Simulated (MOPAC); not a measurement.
# PM6 run of CH8SiSn (SMILES [CH3][SnH2][SiH3])

What is the vertical ionisation energy of CH8SiSn at PM6? 

The calculation is run with MOPAC 23.2.5.

7 further runs of the same task are left out: 1 that didn't finish, 6 set aside as unsound or not needed.

## 1. The molecule

CH8SiSn: 11 atoms, total charge 0, spin state singlet. As SMILES, `[CH3][SnH2][SiH3]`. The shape was relaxed beforehand at PM6.

Bond lengths: C1–Sn2 2.179 Å, Sn2–Si3 2.639 Å, C1–H4 1.083 Å, C1–H5 1.083 Å, C1–H6 1.083 Å, Sn2–H7 1.700 Å, Sn2–H8 1.700 Å, Si3–H9 1.496 Å, Si3–H10 1.497 Å, Si3–H11 1.496 Å. Some angles: C1–Sn2–Si3 107.3°, C1–Sn2–H7 106.0°, C1–Sn2–H8 106.1°, Si3–Sn2–H7 112.9°, Si3–Sn2–H8 112.9°, Sn2–C1–H4 109.1°, Sn2–C1–H5 109.9°, Sn2–C1–H6 109.9°, Sn2–Si3–H9 109.9°, Sn2–Si3–H10 109.1°.

## 2. The harmonic vibrations at PM6

Contents of input.mop:

```
FORCE THERMO(200,600,200) PM6 AUX(PRECISION=6) T=10M THREADS=1
CH8SiSn, PM6
[CH3][SnH2][SiH3]
C     -1.286811 1     1.399328 1    -0.342863 1
Sn    -0.122346 1    -0.349983 1    -0.919337 1
Si     1.355094 1    -1.031024 1     1.158615 1
H     -1.898110 1     1.710682 1    -1.181303 1
H     -1.926557 1     1.155209 1     0.496045 1
H     -0.622783 1     2.207850 1    -0.063439 1
H     -1.252148 1    -1.546296 1    -1.347586 1
H      0.804278 1     0.124195 1    -2.263848 1
H      0.476640 1    -1.339619 1     2.329437 1
H      2.156305 1    -2.246336 1     0.811077 1
H      2.284940 1     0.086314 1     1.511889 1
```

Command:

```sh
$ mopac input.mop
```

input.out, shortened:

```text
MOPAC v23.2.5
PM6 CALCULATION RESULTS
[...]
           Empirical Formula: C H8 Sn Si  =    11 atoms
      MOLECULAR POINT GROUP   :   Cs
[...]
 DIPOLE           X         Y         Z       TOTAL
 POINT-CHG.     1.103    -0.506    -0.000     1.214
 HYBRID        -0.598     0.058    -0.000     0.601
 SUM            0.505    -0.448    -0.001     0.675
          GRADIENT NORM =   0.05287
[...]
          ZERO POINT ENERGY      45.459 KCAL/MOL
[...]
 FREQUENCY            56.76         Si 3 -- H 10         +24.9% (673.3%)      0.0%
[...]
 FREQUENCY           101.03         C  1 -- H  6         +32.4% (531.4%)      0.0%
[...]
 FREQUENCY          2429.23         Sn 2 -- H  7         +50.0% ( 70.7%)     99.6%
[...]
 FREQUENCY          2715.36         C  1 -- H  6         +49.1% ( 72.2%)     97.2%
[...]
 FREQUENCY          2718.10         C  1 -- H  4         +64.2% ( 82.5%)     99.3%
[...]
 FREQUENCY          2796.75         C  1 -- H  4         +34.4% ( 56.4%)     97.0%
[...]
   TEMP. (K)   PARTITION FUNCTION   H.O.F.    ENTHALPY  HEAT CAPACITY ENTROPY
                                   KCAL/MOL   CAL/MOLE    CAL/K/MOL  CAL/K/MOL
 298.00  VIB.     0.6820D+02                  2790.2034    18.8969    17.7541
         ROT.     0.1546D+06                   888.2803     2.9808    26.7254
         INT.     0.1055D+08                  3678.4838    21.8777    44.4795
         TRA.     0.2084D+28                  1480.4672     4.9680    41.2417
         TOT.                       35.360    5158.9509    26.8457    85.7212
 200.00  VIB.     0.1461D+02                  1241.4126    12.5396    11.5363
         ROT.     0.8501D+05                   596.1613     2.9808    25.5367
[...]
           FORCE CONSTANT IN CARTESIAN COORDINATES (Millidynes/A)
    ATOM   CHEMICAL       X               Y               Z
   NUMBER   SYMBOL  FORCE CONSTANT  FORCE CONSTANT  FORCE CONSTANT
      1       C        4.313397        5.944957        5.975376
      2      Sn        3.802059        3.799065        5.242950
      3      Si        3.869913        3.408138        3.971232
      4       H        0.950132        3.794394        0.533185
      5       H        0.974530        1.329989        2.970243
      6       H        0.974574        1.330069        2.970120
      7       H        0.445599        0.976686        2.422596
      8       H        0.445567        0.976610        2.422705
      9       H        0.548533        0.745073        1.746411
     10       H        2.475878        0.256510        0.280379
[...]
 * JOB ENDED NORMALLY *
[...]
```

Run time: 0.12 s. Hardware: 1 thread of Intel Xeon 6975P-C (Granite Rapids), shared host.

## 3. The doublet cation: a single-point energy at PM6

Contents of job.mop:

```
PM6 UHF CHARGE=1 DOUBLET DISP 1SCF AUX(PRECISION=9) THREADS=1
PM6 energy

C -1.286811 1 1.399328 1 -0.342863 1
Sn -0.122346 1 -0.349983 1 -0.919337 1
Si 1.355094 1 -1.031024 1 1.158615 1
H -1.898110 1 1.710682 1 -1.181303 1
H -1.926557 1 1.155209 1 0.496045 1
H -0.622783 1 2.207850 1 -0.063439 1
H -1.252148 1 -1.546296 1 -1.347586 1
H 0.804278 1 0.124195 1 -2.263848 1
H 0.476640 1 -1.339619 1 2.329437 1
H 2.156305 1 -2.246336 1 0.811077 1
H 2.284940 1 0.086314 1 1.511889 1
```

Command:

```sh
$ mopac job.mop
```

job.out, shortened:

```text
MOPAC v23.2.5
PM6 CALCULATION RESULTS
[...]
           Empirical Formula: C H8 Sn Si  =    11 atoms
      MOLECULAR POINT GROUP   :   Cs
[...]
     SCF FIELD WAS ACHIEVED
[...]
                              SUM =        246.09296 KCAL/MOL = FINAL HEAT OF FORMATION
          TOTAL ENERGY            =       -367.58979 EV
          ELECTRONIC ENERGY       =      -1204.51671 EV
          CORE-CORE REPULSION     =        836.92691 EV
          COSMO AREA              =        142.75 SQUARE ANGSTROMS
          COSMO VOLUME            =        139.54 CUBIC ANGSTROMS
          IONIZATION POTENTIAL    =         14.476163 EV
          ALPHA SOMO LUMO (EV)    =        -14.476 -5.010
          BETA  SOMO LUMO (EV)    =        -15.076 -9.013
          NO. OF ALPHA ELECTRONS  =         10
          NO. OF BETA  ELECTRONS  =          9
          MOLECULAR WEIGHT        =        166.8497         POINT GROUP:  Cs
[...]
              NET ATOMIC CHARGES AND DIPOLE CONTRIBUTIONS
  ATOM NO.   TYPE          CHARGE      No. of ELECS.   s-Pop       p-Pop       d-Pop
    1          C          -0.665501        4.6655     1.11892     3.54658
    2         Sn           0.537963        3.4620     1.34905     2.11298
    3         Si           0.498687        3.5013     1.26511     1.82850     0.40771
    4          H           0.210248        0.7898     0.78975
    5          H           0.189633        0.8104     0.81037
    6          H           0.189503        0.8105     0.81050
    7          H           0.030136        0.9699     0.96986
    8          H           0.030157        0.9698     0.96984
    9          H          -0.008802        1.0088     1.00880
   10          H          -0.003294        1.0033     1.00329
   11          H          -0.008728        1.0087     1.00873
 DIPOLE           X         Y         Z       TOTAL
 POINT-CHG.     2.356    -1.634     2.314     3.684
 HYBRID        -0.521     0.463    -0.328     0.770
 SUM            1.836    -1.171     1.986     2.947
[...]
                    (S**2)  =    0.754263
[...]
 * JOB ENDED NORMALLY *
[...]
```

Wall time 0.04 s (1 thread of Intel Xeon 6975P-C (Granite Rapids), shared host).

## 4. Results

At PM6:

```
                                          quantity           value
                     run 2, PM6: heat of formation   35.4 kcal/mol
            run 2, PM6: lowest harmonic wavenumber         57 cm⁻¹
           run 2, PM6: highest harmonic wavenumber       2797 cm⁻¹
                     run 2, PM6: zero-point energy    190.2 kJ/mol
                      doublet cation: total energy    -13.50868 Eh
        doublet cation: HOMO energy (over α and β)       -14.48 eV
        doublet cation: LUMO energy (over α and β)        -9.01 eV
                 doublet cation: heat of formation  246.1 kcal/mol
                              doublet cation: ⟨S²⟩           0.754
vertical ionisation energy (to the doublet cation)        9.138 eV
```

**Reading.** The vertical ionisation energy comes to 9.14 eV (211 kcal/mol). All 27 modes (run 2, PM6) are real, so the shape is a minimum at this level.
